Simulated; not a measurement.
# CaNi: the cost of one run

Computed with an electronic-structure code (DFT PBE, scalar-relativistic, plane waves, PAW, unless a step's input says otherwise).

2 further runs of the same task are left out: 2 set aside as unsound or not needed.

## 1. The starting structure

Symmetry: R-3m, No. 166, trigonal system. Conventional cell: a = 2.513 Å, b = 2.513 Å, c = 12.409 Å, α = 90.00°, β = 90.00°, γ = 120.00°. Around Cu (site symmetry -3m) lie 6 Cu at 2.51 Å and 6 Ni at 2.53 Å. Ni (site symmetry -3m) is surrounded by 6 Ni at 2.51 Å and 6 Cu at 2.53 Å.

Coordinates:

```
Cu Ni
1.0
     1.25665    0.72553    4.13618
    -1.25665    0.72553    4.13618
     0.00000   -1.45106    4.13618
Cu Ni
1 1
Direct
  0.00000 0.00000 0.00000
  0.50000 0.50000 0.50000
```

It goes back to an entry of the Materials Project, which need not be the stable form.

It is the result of an earlier relaxation at this level (volume 11.31 Å³/atom; gap on the mesh: none (metal)).

## 2. Cu → Ca: the starting cell

The start of CaNi: fractional positions of relaxed CuNi, cell scaled by 1.113, a guess from tabulated radii. Atoms that may carry a moment start with parallel spins.

## 3. A first look at the start (CaNi)

The input, input.yaml:

```yaml
crystal:
  lattice:
    - [1.3992396471, 0.8078513869, 4.6054976674]
    - [-1.3992396471, 0.8078513869, 4.6054976674]
    - [0.0, -1.6157027738, 4.6054976674]
  atoms:
    - { symbol: Ca, position: [0.0, 0.0, 0.0] }
    - { symbol: Ni, position: [0.5, 0.5, 0.5], spin: 2.0 }
basis:
  ecutwfc: 420
kpoints:
  mp_grid: { grid: [9, 9, 9] }
hamiltonian:
  xc: pbe
scf:
  occupations: { method: gaussian, width: 0.1 }
  lower_state_search: "off"
output:
  forces: true
  stress: true
  eigenvalues: true
  populations: true
magnetization:
  spin_polarized: true
```

What time and memory should one allow on 1 thread of an x86-64 CPU, shared host?

About 6.8 s, with a peak of 0.38 GiB.
